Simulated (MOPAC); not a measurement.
# AM1 (COSMO thf, electric field (-0.2, 1, -0.5) V/angstrom) run of CH7BN2 (SMILES NBCN)

What is the energy change on altering one bond length of CH7BN2 at AM1 (COSMO thf, electric field (-0.2, 1, -0.5) V/angstrom)? 

The results are computed with MOPAC 23.2.5.

9 further runs of the same task are left out: 2 that didn't finish, 7 set aside as unsound or not needed.

**1. Starting point**

CH7BN2: 11 atoms, total charge 0, spin state singlet. As SMILES, `NBCN`. The coordinates come from a GFN2-xTB relaxation. This is one conformer, not always the lowest.

Bond lengths: N1–B2 1.380 Å, B2–C3 1.595 Å, C3–N4 1.465 Å, N1–H5 1.007 Å, N1–H6 1.006 Å, B2–H7 1.172 Å, C3–H8 1.096 Å, C3–H9 1.108 Å, N4–H10 1.014 Å, N4–H11 1.016 Å. Some angles: N1–B2–C3 119.2°, B2–C3–N4 113.8°, N1–B2–H7 119.0°, C3–B2–H7 121.7°, B2–N1–H5 123.2°, B2–N1–H6 124.1°, B2–C3–H8 111.4°, B2–C3–H9 107.5°, N4–C3–H8 106.5°, N4–C3–H9 111.7°.

**2. The charge distribution at AM1 (COSMO thf, electric field (-0.2, 1, -0.5) V/angstrom)**

Contents of mol.mop:

```
1SCF FIELD=(-0.2,1.0,-0.5) DENSITY EPS=7.43 SINGLET BONDS SUPER AM1 THREADS=1 AUX(PRECISION=6)
properties of CH7BN2
NBCN
N     -0.609330     1.795460    -0.446250
B      0.263720     0.821590    -0.005160
C     -0.230150    -0.694070     0.060620
N      0.860470    -1.672110     0.068100
H     -1.541510     1.594970    -0.770650
H     -0.386350     2.775280    -0.490470
H      1.333930     1.137580     0.354400
H     -0.866970    -0.944750    -0.794970
H     -0.877410    -0.795890     0.954240
H      1.544760    -1.420720     0.773150
H      0.508850    -2.597330     0.296990
```

Launch:

```console
$ mopac mol.mop
```

mol.out:

```text
MOPAC v23.2.5
AM1 CALCULATION RESULTS
[...]
           Empirical Formula: C H7 N2 B  =    11 atoms
      MOLECULAR POINT GROUP   :   C1
[...]
     SCF FIELD WAS ACHIEVED
[...]
          FINAL HEAT OF FORMATION =        -39.71436 KCAL/MOL =    -166.16488 KJ/MOL
          VAN DER WAALS AREA      =        105.77 SQUARE ANGSTROMS
          DIELECTRIC ENERGY       =         -0.22483 EV
          COSMO AREA              =        105.77 SQUARE ANGSTROMS
          COSMO VOLUME            =         88.20 CUBIC ANGSTROMS
          IONIZATION POTENTIAL    =          8.322434 EV
          HOMO LUMO ENERGIES (EV) =         -8.322  1.399
          NO. OF FILLED LEVELS    =         12
          MOLECULAR WEIGHT        =         57.8897         POINT GROUP:  C1
[...]
                             CARTESIAN COORDINATES
   1    N       -0.609330000     1.795460000    -0.446250000
   2    B        0.263720000     0.821590000    -0.005160000
   3    C       -0.230150000    -0.694070000     0.060620000
   4    N        0.860470000    -1.672110000     0.068100000
   5    H       -1.541510000     1.594970000    -0.770650000
   6    H       -0.386350000     2.775280000    -0.490470000
   7    H        1.333930000     1.137580000     0.354400000
   8    H       -0.866970000    -0.944750000    -0.794970000
   9    H       -0.877410000    -0.795890000     0.954240000
  10    H        1.544760000    -1.420720000     0.773150000
  11    H        0.508850000    -2.597330000     0.296990000
           Empirical Formula: C H7 N2 B  =    11 atoms
[...]
              NET ATOMIC CHARGES AND DIPOLE CONTRIBUTIONS
  ATOM NO.   TYPE          CHARGE      No. of ELECS.   s-Pop       p-Pop
    1          N          -0.458925        5.4589     1.46855     3.99038
    2          B           0.162516        2.8375     1.20720     1.63029
    3          C          -0.163619        4.1636     1.23580     2.92782
    4          N          -0.378939        5.3789     1.60840     3.77054
    5          H           0.182708        0.8173     0.81729
    6          H           0.132811        0.8672     0.86719
    7          H          -0.038323        1.0383     1.03832
    8          H           0.064463        0.9355     0.93554
    9          H           0.097260        0.9027     0.90274
   10          H           0.172203        0.8278     0.82780
   11          H           0.227846        0.7722     0.77215
 DIPOLE           X         Y         Z       TOTAL
 POINT-CHG.    -0.525    -1.449     0.918     1.793
 HYBRID        -0.885     0.512     0.825     1.313
 SUM           -1.409    -0.937     1.743     2.429
[...]
 * JOB ENDED NORMALLY *
[...]
```

Wall time 0.04 s (1 thread of Intel Xeon 6975P-C (Granite Rapids), shared host).

Atomic charges (e):

```tsv
atom	program's own
N1	-0.459
B2	+0.163
C3	-0.164
N4	-0.379
H5	+0.183
H6	+0.133
H7	-0.038
H8	+0.064
H9	+0.097
H10	+0.172
H11	+0.228
```

**3. The distorted shape at the same level**

Contents of run.mop:

```
AM1 BONDS DENSITY EPS=7.43 SUPER 1SCF FIELD=(-0.2,1.0,-0.5) AUX(PRECISION=6) THREADS=1
AM1 properties

N     -0.716696     1.763759    -0.482322
B      0.156354     0.789889    -0.041232
C     -0.337516    -0.725771     0.024548
N      0.753104    -1.703811     0.032028
H     -1.648876     1.563269    -0.806722
H     -0.493716     2.743579    -0.526542
H      1.333930     1.137580     0.354400
H     -0.974336    -0.976451    -0.831042
H     -0.984776    -0.827591     0.918168
H      1.437394    -1.452421     0.737078
H      0.401484    -2.629031     0.260918
```

Launch:

```console
$ mopac run.mop
```

run.out:

```text
MOPAC v23.2.5
AM1 CALCULATION RESULTS
[...]
           Empirical Formula: C H7 N2 B  =    11 atoms
      MOLECULAR POINT GROUP   :   C1
[...]
     SCF FIELD WAS ACHIEVED
[...]
          FINAL HEAT OF FORMATION =        -36.86012 KCAL/MOL =    -154.22274 KJ/MOL
          VAN DER WAALS AREA      =        106.46 SQUARE ANGSTROMS
          DIELECTRIC ENERGY       =         -0.22966 EV
          COSMO AREA              =        106.46 SQUARE ANGSTROMS
          COSMO VOLUME            =         88.87 CUBIC ANGSTROMS
          IONIZATION POTENTIAL    =          8.341020 EV
          HOMO LUMO ENERGIES (EV) =         -8.341  1.291
          NO. OF FILLED LEVELS    =         12
          MOLECULAR WEIGHT        =         57.8897         POINT GROUP:  C1
[...]
                             CARTESIAN COORDINATES
   1    N       -0.716696000     1.763759000    -0.482322000
   2    B        0.156354000     0.789889000    -0.041232000
   3    C       -0.337516000    -0.725771000     0.024548000
   4    N        0.753104000    -1.703811000     0.032028000
   5    H       -1.648876000     1.563269000    -0.806722000
   6    H       -0.493716000     2.743579000    -0.526542000
   7    H        1.333930000     1.137580000     0.354400000
   8    H       -0.974336000    -0.976451000    -0.831042000
   9    H       -0.984776000    -0.827591000     0.918168000
  10    H        1.437394000    -1.452421000     0.737078000
  11    H        0.401484000    -2.629031000     0.260918000
           Empirical Formula: C H7 N2 B  =    11 atoms
[...]
              NET ATOMIC CHARGES AND DIPOLE CONTRIBUTIONS
  ATOM NO.   TYPE          CHARGE      No. of ELECS.   s-Pop       p-Pop
    1          N          -0.459999        5.4600     1.46868     3.99132
    2          B           0.161576        2.8384     1.22884     1.60958
    3          C          -0.159072        4.1591     1.23566     2.92342
    4          N          -0.378877        5.3789     1.60845     3.77042
    5          H           0.184602        0.8154     0.81540
    6          H           0.133264        0.8667     0.86674
    7          H          -0.047461        1.0475     1.04746
    8          H           0.066221        0.9338     0.93378
    9          H           0.098397        0.9016     0.90160
   10          H           0.172859        0.8271     0.82714
   11          H           0.228490        0.7715     0.77151
 DIPOLE           X         Y         Z       TOTAL
 POINT-CHG.    -0.631    -1.539     0.891     1.887
 HYBRID        -0.894     0.523     0.820     1.321
 SUM           -1.526    -1.016     1.711     2.508
[...]
 * JOB ENDED NORMALLY *
[...]
```

Wall time 0.04 s (1 thread of Intel Xeon 6975P-C (Granite Rapids), shared host).

Atomic charges (e):

```tsv
atom	program's own
N1	-0.460
B2	+0.162
C3	-0.159
N4	-0.379
H5	+0.185
H6	+0.133
H7	-0.047
H8	+0.066
H9	+0.098
H10	+0.173
H11	+0.228
```

**4. Results**

At AM1 (COSMO thf, electric field (-0.2, 1, -0.5) V/angstrom):

| quantity | value |
| --- | --- |
| first shape: dipole moment | 2.43 D |
| first shape: HOMO–LUMO gap | 9.72 eV |
| first shape: heat of formation | -39.7 kcal/mol |
| distorted shape: dipole moment | 2.51 D |
| distorted shape: HOMO–LUMO gap | 9.63 eV |
| distorted shape: heat of formation | -36.9 kcal/mol |
| energy change with the B2–H7 bond stretched from 1.172 to 1.290 Å | 0.124 eV |

In words: With the B2–H7 bond stretched from 1.172 to 1.290 Å the energy rises by 0.12 eV (2.9 kcal/mol). The first shape isn't relaxed at this level, so the change isn't measured from a minimum.
